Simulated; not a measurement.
# TiSi: one candidate of a structure search, part 2 of 2

Aim: relax a trial structure of TiSi and see where it ends.

DFT PBE, scalar-relativistic, plane waves, PAW. Earlier steps stand in the parts before.

### Step 4. Spin check on a coarse mesh

File input.yaml:

```yaml
crystal:
  lattice:
    - [4.757499607, 0.0, 0.0]
    - [0.0, 4.757499607, 0.0]
    - [0.0, 0.0, 7.0910093384]
  atoms:
    - { symbol: Ti, position: [0.5, 0.5, 0.8302208254], spin: 1.0 }
    - { symbol: Ti, position: [0.5, 0.5, 0.1697791746], spin: 1.0 }
    - { symbol: Ti, position: [0.5, 0.5, 0.5], spin: 1.0 }
    - { symbol: Si, position: [0.0, 0.5, 0.0] }
    - { symbol: Si, position: [0.5, 0.0, 0.0] }
    - { symbol: Si, position: [0.0, 0.0, 0.0] }
basis:
  ecutwfc: 420
kpoints:
  mp_grid: { grid: [4, 4, 4] }
hamiltonian:
  xc: pbe
scf:
  occupations: { method: gaussian, width: 0.1 }
  lower_state_search: "off"
output:
  forces: true
  stress: true
  eigenvalues: true
  populations: true
magnetization:
  spin_polarized: true
```

Started as:

```
> dft run input.yaml --threads 1 --pin off --max-ram 2560MiB --backend cpu --events-out ev --progress --plain --runs-dir out
```

What it wrote, cut to the lines that bear on the results:

```text
[...]
SCF converged after 29 iterations
Magnetization: 0.0020 μB (24.0010 up, 23.9990 down)
Absolute magnetization: 0.0024 μB (∫|ρ↑−ρ↓|, with the PAW one-centre terms)
Spin contamination: 0.0000 ħ² per cell (⟨S²⟩ above its minimum at these occupations)
[...]
        0.000000       0.000000       0.039196
  P = ⅓ Tr σ = -0.0045 GPa (-0.045 kbar)
--- Band table (eV; the first three rows and the last of 36) ---
[...]
--- Löwdin populations: 6 sites ---
  site symbol       q [e]    m [muB]
     0     Ti     11.5222     0.0011
     1     Ti     11.5222     0.0011
     2     Ti     11.7595    -0.0001
     3     Si      4.3878    -0.0000
     4     Si      4.3878    -0.0000
     5     Si      3.9653     0.0000
  spilling = 0.009483 (of n_electrons = 48.000000)
```

Run time: 59 s. Hardware: 1 thread of AMD EPYC (Zen 3), shared host; peak memory 0.49 GiB.

By site:

```csv
atom,Löwdin electrons
Ti1,11.52
Ti2,11.52
Ti3,11.76
Si4,4.39
Si5,4.39
Si6,3.97
```

The Löwdin counts miss 0.45 of the 48 electrons, which the atomic orbitals do not span, so they are no charges.

The same cell is solved with trial moments on Ti. The largest site moment that stays is 0.00 μB and the cell's total 0.00 μB. The workflow keeps spin only above 0.25 μB on a site, so the next run goes without spin.

### Step 5. Relaxation on the finer mesh

The end of the coarse run is made exact in the group found at a tolerance of 0.06 Å and reduced to its primitive cell.

File input.yaml:

```yaml
crystal:
  lattice:
    - [4.757499607, 0.0, 0.0]
    - [0.0, 4.757499607, 0.0]
    - [0.0, 0.0, 7.0910093384]
  atoms:
    - { symbol: Ti, position: [0.5, 0.5, 0.8302208254] }
    - { symbol: Ti, position: [0.5, 0.5, 0.1697791746] }
    - { symbol: Ti, position: [0.5, 0.5, 0.5] }
    - { symbol: Si, position: [0.0, 0.5, 0.0] }
    - { symbol: Si, position: [0.5, 0.0, 0.0] }
    - { symbol: Si, position: [0.0, 0.0, 0.0] }
basis:
  ecutwfc: 420
kpoints:
  mp_grid: { grid: [8, 8, 6] }
hamiltonian:
  xc: pbe
scf:
  occupations: { method: gaussian, width: 0.1 }
output:
  forces: true
  stress: true
  eigenvalues: true
relax:
  adjacent_minimum: "off"
  f_tol: 0.01
  max_steps: 80
  cell: { stress_tol: 0.05 }
```

Started as:

```
> dft run input.yaml --threads 1 --pin off --max-ram 2560MiB --backend cpu --events-out ev --progress --plain --runs-dir out
```

What it wrote:

```text
Warning: RAYON_NUM_THREADS=1 ignored (pool sized by the plan → 1); use --threads N
[... 9 set-up lines as earlier in the session ...]
Crystal: 6 atoms, lattice volume = 160.497 Å³
Basis set: ecut = 420 eV, 3143 PW (Γ), exchange–correlation on 64×64×96 points (8 copies of the dense FFT grid, shifted against one another)
Bands: 30, of which v1, the nominal top of the filled ones, is band 24 counted from 1 (23 counted from 0)
[... 1 set-up line as earlier in the session ...]
Space group: P4/mmm (ITA 123), of the structure as read, at distance tolerance 5.4e-5 Å
k-points: 60 of 384
[... 8 set-up lines as earlier in the session ...]
SCF iter   1: F=—  HF=-9399.796811 eV  |F-HF|=—  |Δ(HF+E_count)|=         —  Δρ=9.92e-3  dr2=3.25e-1  ethr=1.77e-3  ⟨swp⟩=6.5  Hψ=8122  notcnv=0
preconditioner: auto → LDOS  [metal: Δε(μ)=0.034 eV  Ē_g=4.025 eV  σ=0.100 eV  W_gap=0.19  n_scr=36 (ndim 8)  ℏωp=14.4 eV  f_vac=0.075  D(μ)=4.25/eV (n_scr^D=28)  β→1.0]
SCF iter   2: F=—  HF=-9399.775592 eV  |F-HF|=—  |Δ(HF+E_count)|=   2.12e-2  Δρ=5.51e-3  dr2=6.78e-2  ethr=6.77e-4  ⟨swp⟩=2.2  Hψ=2917  notcnv=0  defer=33
SCF iter   3: F=—  HF=-9399.773862 eV  |F-HF|=—  |Δ(HF+E_count)|=   1.73e-3  Δρ=2.57e-3  dr2=1.98e-2  ethr=1.41e-4  ⟨swp⟩=2.1  Hψ=2450  notcnv=0  defer=33
SCF iter   4: F=—  HF=-9399.773281 eV  |F-HF|=—  |Δ(HF+E_count)|=   5.80e-4  Δρ=6.34e-4  dr2=8.08e-4  ethr=4.13e-5  ⟨swp⟩=1.9  Hψ=1955  notcnv=0  defer=33
SCF iter   5: F=—  HF=-9399.773236 eV  |F-HF|=—  |Δ(HF+E_count)|=   4.49e-5  Δρ=2.30e-4  dr2=5.66e-5  ethr=1.68e-6  ⟨swp⟩=2.7  Hψ=3255  notcnv=0  defer=33
SCF iter   6: F=—  HF=-9399.773613 eV  |F-HF|=—  |Δ(HF+E_count)|=   3.76e-4  Δρ=1.13e-4  dr2=2.27e-5  ethr=1.18e-7  ⟨swp⟩=2.9  Hψ=3216  notcnv=0  defer=27
SCF iter   7: F=—  HF=-9399.773618 eV  |F-HF|=—  |Δ(HF+E_count)|=   5.25e-6  Δρ=3.77e-5  dr2=1.06e-6  ethr=4.72e-8  ⟨swp⟩=2.1  Hψ=2243  notcnv=0  defer=27
SCF iter   8: F=—  HF=-9399.773619 eV  |F-HF|=—  |Δ(HF+E_count)|=   8.80e-7  Δρ=1.20e-5  dr2=1.08e-7  ethr=2.21e-9  ⟨swp⟩=2.2  Hψ=2782  notcnv=0  defer=27
SCF iter   9: F=-9399.773619 eV  HF=-9399.773619 eV  |F-HF|=7.85e-9  |Δ(HF+E_count)|=   1.12e-7  Δρ=3.70e-6  dr2=2.52e-8  ethr=2.08e-10  ⟨swp⟩=8.2  Hψ=6732  notcnv=0
SCF 1 converged in 9 iterations: F = -9399.773619 eV  dr2 = 2.52e-8
relax step   1: F+E_penalty+E_count = -9399.77361905 eV  Δ(F+E_penalty+E_count) = +0.000e0 eV  max|allowed force component| = 1.089e-2 eV/Å  Δτ_max = 0.0000 Å  P = -0.188 GPa  Ω = 160.497 Å³  (9 SCF iters, dr2 threshold 1.00e-7 eV, accepted)
Crystal: 6 atoms, lattice volume = 160.023 Å³
[... 2 set-up lines as earlier in the session ...]
iter 1 solved again at ethr=2.45e-7 eV; its pass at ethr=3.10e-3 eV (dr2=1.17e-4 eV) is discarded
SCF iter   1: F=—  HF=-9399.774267 eV  |F-HF|=—  |Δ(HF+E_count)|=         —  Δρ=2.27e-4  dr2=1.25e-4  ethr=2.45e-7  ⟨swp⟩=3.0  Hψ=10175  notcnv=0
preconditioner: auto → LDOS  [metal: Δε(μ)=0.015 eV  Ē_g=3.987 eV  σ=0.100 eV  W_gap=0.09  n_scr=36 (ndim 8)  ℏωp=14.4 eV  f_vac=0.077  D(μ)=4.43/eV (n_scr^D=36)  β→1.0]
SCF iter   2: F=—  HF=-9399.774569 eV  |F-HF|=—  |Δ(HF+E_count)|=   3.02e-4  Δρ=8.07e-5  dr2=1.87e-5  ethr=2.45e-7  ⟨swp⟩=2.0  Hψ=2540  notcnv=0
SCF iter   3: F=—  HF=-9399.774567 eV  |F-HF|=—  |Δ(HF+E_count)|=   1.59e-6  Δρ=3.91e-5  dr2=2.69e-6  ethr=3.90e-8  ⟨swp⟩=2.0  Hψ=3150  notcnv=0
SCF iter   4: F=—  HF=-9399.774567 eV  |F-HF|=—  |Δ(HF+E_count)|=   2.22e-7  Δρ=1.31e-5  dr2=3.78e-7  ethr=5.61e-9  ⟨swp⟩=2.0  Hψ=3042  notcnv=0
SCF iter   5: F=-9399.774567 eV  HF=-9399.774567 eV  |F-HF|=4.23e-9  |Δ(HF+E_count)|=   1.75e-8  Δρ=3.90e-6  dr2=2.86e-8  ethr=6.04e-10  ⟨swp⟩=5.0  Hψ=6532  notcnv=0
SCF 2 converged in 5 iterations: F = -9399.774567 eV  dr2 = 2.86e-8
relax step   2: F+E_penalty+E_count = -9399.77456682 eV  Δ(F+E_penalty+E_count) = -9.478e-4 eV  max|allowed force component| = 9.836e-3 eV/Å  Δτ_max = 0.0002 Å  P = -0.021 GPa  Ω = 160.023 Å³  energy of the carried Pulay correction = +4.802e-5 eV  (5 SCF iters, dr2 threshold 2.90e-7 eV, accepted)
Crystal: 6 atoms, lattice volume = 159.928 Å³
iter 1 solved again at ethr=4.34e-6 eV; its pass at ethr=3.10e-3 eV (dr2=2.08e-3 eV) is discarded
SCF iter   1: F=—  HF=-9399.774672 eV  |F-HF|=—  |Δ(HF+E_count)|=         —  Δρ=8.12e-4  dr2=2.34e-3  ethr=4.34e-6  ⟨swp⟩=2.9  Hψ=9515  notcnv=0
preconditioner: auto → LDOS  [metal: Δε(μ)=0.014 eV  Ē_g=3.988 eV  σ=0.100 eV  W_gap=0.08  n_scr=36 (ndim 8)  ℏωp=14.4 eV  f_vac=0.076  D(μ)=4.48/eV (n_scr^D=36)  β→1.0]
SCF iter   2: F=—  HF=-9399.774539 eV  |F-HF|=—  |Δ(HF+E_count)|=   1.33e-4  Δρ=4.14e-4  dr2=4.59e-4  ethr=4.34e-6  ⟨swp⟩=2.0  Hψ=2202  notcnv=0
SCF iter   3: F=—  HF=-9399.774524 eV  |F-HF|=—  |Δ(HF+E_count)|=   1.47e-5  Δρ=1.83e-4  dr2=1.06e-4  ethr=9.56e-7  ⟨swp⟩=2.0  Hψ=2200  notcnv=0
SCF iter   4: F=—  HF=-9399.774519 eV  |F-HF|=—  |Δ(HF+E_count)|=   5.41e-6  Δρ=4.89e-5  dr2=5.84e-6  ethr=2.21e-7  ⟨swp⟩=1.8  Hψ=1953  notcnv=0
SCF iter   5: F=—  HF=-9399.774827 eV  |F-HF|=—  |Δ(HF+E_count)|=   3.08e-4  Δρ=1.80e-5  dr2=5.11e-7  ethr=1.22e-8  ⟨swp⟩=2.1  Hψ=2396  notcnv=0
SCF iter   6: F=-9399.774827 eV  HF=-9399.774827 eV  |F-HF|=3.26e-8  |Δ(HF+E_count)|=   5.90e-8  Δρ=7.96e-6  dr2=3.80e-8  ethr=8.79e-11  ⟨swp⟩=4.2  Hψ=8154  notcnv=0
SCF 3 converged in 6 iterations: F = -9399.774827 eV  dr2 = 3.80e-8
relax step   3: F+E_penalty+E_count = -9399.77482690 eV  Δ(F+E_penalty+E_count) = -2.601e-4 eV  max|allowed force component| = 7.025e-3 eV/Å  Δτ_max = 0.0013 Å  P = +0.016 GPa  Ω = 159.928 Å³  energy of the carried Pulay correction = +5.762e-5 eV  (6 SCF iters, dr2 threshold 4.22e-8 eV, accepted)
Initial wavefunctions: pseudopotential atomic-orbital guess (no wavefunctions were taken with the density)
iter 1 solved again at ethr=2.59e-6 eV; its pass at ethr=3.10e-3 eV (dr2=1.24e-3 eV) is discarded
SCF iter   1: F=—  HF=-9399.774457 eV  |F-HF|=—  |Δ(HF+E_count)|=         —  Δρ=1.21e-5  dr2=1.33e-7  ethr=2.59e-6  ⟨swp⟩=3.5  Hψ=12637  notcnv=0
eigensolver tolerance schedule: the retry pair's looser diagonalisation over-reported the residual by 9305.31 of it (diagonalisation noise at an unbounded share of the residual, at the tolerance the schedule requests for it); recorded, not acted on — ethr = c·dr2/N_el stays at c = 1.0e-1
preconditioner: auto → LDOS  [metal: Δε(μ)=0.019 eV  Ē_g=3.987 eV  σ=0.100 eV  W_gap=0.11  n_scr=36 (ndim 8)  ℏωp=14.4 eV  f_vac=0.076  D(μ)=4.47/eV (n_scr^D=36)  β→1.0]
SCF iter   2: F=—  HF=-9399.774778 eV  |F-HF|=—  |Δ(HF+E_count)|=   3.21e-4  Δρ=8.79e-6  dr2=2.29e-7  ethr=2.78e-10  ⟨swp⟩=4.0  Hψ=4364  notcnv=0
SCF iter   3: F=—  HF=-9399.774778 eV  |F-HF|=—  |Δ(HF+E_count)|=   2.10e-8  Δρ=3.37e-6  dr2=1.45e-8  ethr=2.78e-10  ⟨swp⟩=2.0  Hψ=2271  notcnv=0
SCF iter   4: F=—  HF=-9399.774778 eV  |F-HF|=—  |Δ(HF+E_count)|=   5.49e-9  Δρ=1.82e-6  dr2=5.51e-9  ethr=3.01e-11  ⟨swp⟩=2.0  Hψ=2531  notcnv=0
SCF iter   5: F=—  HF=-9399.774778 eV  |F-HF|=—  |Δ(HF+E_count)|=   1.85e-9  Δρ=1.03e-6  dr2=3.17e-9  ethr=1.15e-11  ⟨swp⟩=2.2  Hψ=2364  notcnv=0
SCF iter   6: F=—  HF=-9399.774778 eV  |F-HF|=—  |Δ(HF+E_count)|=   1.59e-9  Δρ=3.26e-7  dr2=1.64e-10  ethr=6.61e-12  ⟨swp⟩=1.9  Hψ=1907  notcnv=0
SCF iter   7: F=-9399.774778 eV  HF=-9399.774778 eV  |F-HF|=5.09e-11  |Δ(HF+E_count)|=  5.46e-11  Δρ=1.22e-7  dr2=4.20e-11  ethr=1.00e-12  ⟨swp⟩=5.3  Hψ=6329  notcnv=0
SCF 4 converged in 7 iterations: F = -9399.774778 eV  dr2 = 4.20e-11
relax step   4: F+E_penalty+E_count = -9399.77477806 eV  Δ(F+E_penalty+E_count) = +4.884e-5 eV  max|allowed force component| = 6.987e-3 eV/Å  Δτ_max = 0.0000 Å  P = +0.016 GPa  Ω = 159.928 Å³  stress off target by 3.30e-2 GPa  SCF on the basis re-selected at this cell (its energy is not comparable with the rows above)  (7 SCF iters)
basis re-selected at this cell: Δ(F+E_penalty+E_count) = +4.884e-5 eV, ΔP = +0.000 GPa vs the last step (what re-selecting the basis moved, of the pressure what is left beyond the Pulay correction that the steps carried, after the strain that the cell walked since its last selection, with what the two solves' SCF thresholds leave and, on support functions, any second-order correction that the steps lacked; it is no measure of the basis error at this ecutwfc). This SCF's stress stands 3.30e-2 GPa from its target on what of the cell is left free (relax.cell.stress_tol is 5.00e-2 GPa) and its largest allowed force component is 6.99e-3 eV/Å (relax.f_tol is 1.00e-2 eV/Å): within both
SCF converged after 7 iterations
Free energy (F): -9399.774778 eV
Harris-Foulkes:  -9399.774778 eV  (|F-HF|=5.09e-11)
Internal energy: -9399.752426 eV  (E = F + TS)
E sigma→0 (E₀):  -9399.763602 eV
Entropy (-TS):   -0.022352 eV (-3.725 meV/atom)
Fermi energy:    5.709387 eV
--- Per-component energies (eV) ---
  E_band       = -740.128382
  E_kinetic    = 940.252088
  E_local      = -4918.510013  (includes V_loc(G=0)·N_el)
  E_nonlocal   = 112.109729
  E_hartree    = 2077.015594
  E_xc         = -454.305444
  E_vxc        = -500.935812  (∫ρ·V_xc dr)
  E_paw        = -4685.142485  (= ΣΔE_a)
  E_vpaw       = -527.075860  (= ΣTr[D̂ρ^β])
  E_aug_tail   = 0.000353  (compensation charges beyond the density's cutoff)
  E_ewald      = -2471.172248
  E_smearing   = -0.022352  (= −TS)
  E_closure    = -0.000000  (closes the sum)
  Σ components = -9399.774778   (vs F -9399.774778, Δ=0.00e0)
--- Forces (eV/Å), atoms counted from 1 ---
  atom   1  Ti     0.00000000     0.00000000    -0.00698735
  atom   2  Ti     0.00000000     0.00000000     0.00698735
  atom   3  Ti     0.00000000     0.00000000     0.00000000
  atom   4  Si     0.00000000    -0.00000000     0.00000000
  atom   5  Si     0.00000000     0.00000000     0.00000000
  atom   6  Si    -0.00000000    -0.00000000     0.00000000
  max |Σ_I F_I| component: 4.36e-29 eV/Å
--- Stress (GPa, compression-positive) ---
        0.006898       0.000000       0.000000
        0.000000       0.006898       0.000000
        0.000000       0.000000       0.032969
  P = ⅓ Tr σ = 0.0156 GPa (0.156 kbar)
--- Band table (eV; the first three rows and the last of 60) ---
  k-point 0: bands = ["-51.3430", "-50.9283", "-50.8349", "-27.8748", "-27.8748", "-27.6909", "-27.5698", "-27.3235", "-27.3235", "-27.2249", "-27.2249", "-26.1626", "-5.4288", "-0.5616", "0.7964", "0.7964", "1.8855", "2.4621", "4.1476", "4.5290", "4.6446", "4.6788", "4.6788", "5.3647", "5.3647", "5.5108", "5.9941", "6.6643", "7.1256", "7.8879"]
  k-point 1: bands = ["-51.3401", "-50.9442", "-50.8219", "-27.8785", "-27.8741", "-27.8741", "-27.3283", "-27.3283", "-27.3219", "-27.2207", "-27.2207", "-26.2243", "-5.4270", "-0.5599", "0.7961", "0.7961", "1.7828", "2.5441", "4.2715", "4.5561", "4.5561", "4.5863", "4.7102", "5.5349", "5.5781", "5.5781", "6.0898", "6.5594", "7.2108", "7.2799"]
  k-point 2: bands = ["-51.3340", "-50.9692", "-50.8029", "-28.0309", "-27.8728", "-27.8728", "-27.3371", "-27.3371", "-27.2132", "-27.2132", "-26.9980", "-26.3983", "-5.4232", "-0.5566", "0.7956", "0.7956", "1.6281", "2.6635", "4.3975", "4.3975", "4.4856", "4.5983", "5.1721", "5.5914", "5.9717", "5.9717", "6.2725", "6.3922", "6.4402", "7.3306"]
  k-point 59: bands = ["-51.3307", "-50.9800", "-50.7952", "-28.0832", "-27.8731", "-27.8731", "-27.3441", "-27.3441", "-27.2110", "-27.2110", "-26.7394", "-26.6048", "-3.3092", "-2.6162", "-2.6162", "1.2787", "4.2157", "4.4598", "4.4598", "4.4872", "4.4872", "4.9532", "5.0994", "5.7495", "6.1716", "6.3117", "6.3493", "6.6544", "7.0769", "7.0769"]
--- Relaxed structure (3 steps of the walk, 3 accepted, 1 SCFs on fresh bases) ---
  F+E_penalty+E_count = -9399.77477806 eV   max|allowed force component| = 6.987e-3 eV/Å   (the final SCF, on the basis selected at the relaxed cell)
  cell:  # Å, volume = 159.9280 Å³
    - [4.743511002585046, -4.215062923164026e-35, 0.0]
    - [-4.215062923164026e-35, 4.743511002585046, 0.0]
    - [0.0, 0.0, 7.107627008355196]
  atoms:
    - { symbol: Ti, position: [0.5, 0.5, 0.8300022689642116] }
    - { symbol: Ti, position: [0.5, 0.5, 0.1699977310357882] }
    - { symbol: Ti, position: [0.5, 0.5, 0.4999999999999999] }
    - { symbol: Si, position: [2.6619008973170433e-36, 0.5, 6.370756032655649e-22] }
    - { symbol: Si, position: [0.5, 5.106369295595812e-36, 6.370756032655649e-22] }
    - { symbol: Si, position: [2.195409353925838e-35, -2.6026011248520592e-36, 6.370756032655649e-22] }
```

It took 2 min on 1 thread of AMD EPYC (Zen 3), shared host; peak memory 0.56 GiB.

Step by step:

```
step  E - E(step 1) (eV/cell)  largest force component (eV/Å)  pressure (GPa)  volume (Å³)
   1                   0.0000                          0.0109           -0.19       160.50
   2                  -0.0009                          0.0098           -0.02       160.02
   3                  -0.0012                          0.0070            0.02       159.93
   4                  -0.0012                          0.0070            0.02       159.93
```

Step 1 is the start. Step 4 repeats the geometry before it on a plane-wave basis chosen anew for that cell, so its energy need not be comparable with the rows above.

|  | before | after | change |
| --- | --- | --- | --- |
| a (Å) | 4.757 | 4.744 | -0.3 % |
| b (Å) | 4.757 | 4.744 | -0.3 % |
| c (Å) | 7.091 | 7.108 | +0.2 % |
| volume (Å³/atom) | 26.75 | 26.65 | -0.4 % |
| shortest distance (Å) | 2.342 | 2.346 | +0.2 % |
| space group (0.01 Å) | P4/mmm | P4/mmm | same |

The run keeps the 16 symmetry operations of the start, so it could not have lowered the symmetry.

### Step 6. What came out

The summary covers parts 1 to 2. Changes of volume or cell count from the first structure of part 1.

| quantity | value |
| --- | --- |
| symmetry at the end (tolerance 0.05 Å) | space group P4/mmm (No. 123) |
| conventional cell | a = 4.744 Å, b = 4.744 Å, c = 7.108 Å, α = 90.00°, β = 90.00°, γ = 90.00° |
| volume | 26.65 Å³/atom |
| energy over the elements | +1.11 eV/atom |
| gap on the mesh | none (metal) |

The space group P4/mmm (No. 123) is kept, and the volume per atom grows by 60.9 % from the first guess. With a positive formation energy it can't be a ground state. No finished test with a distortion of lower symmetry is shown, so the end may be a saddle point. Other magnetic orders were not searched.
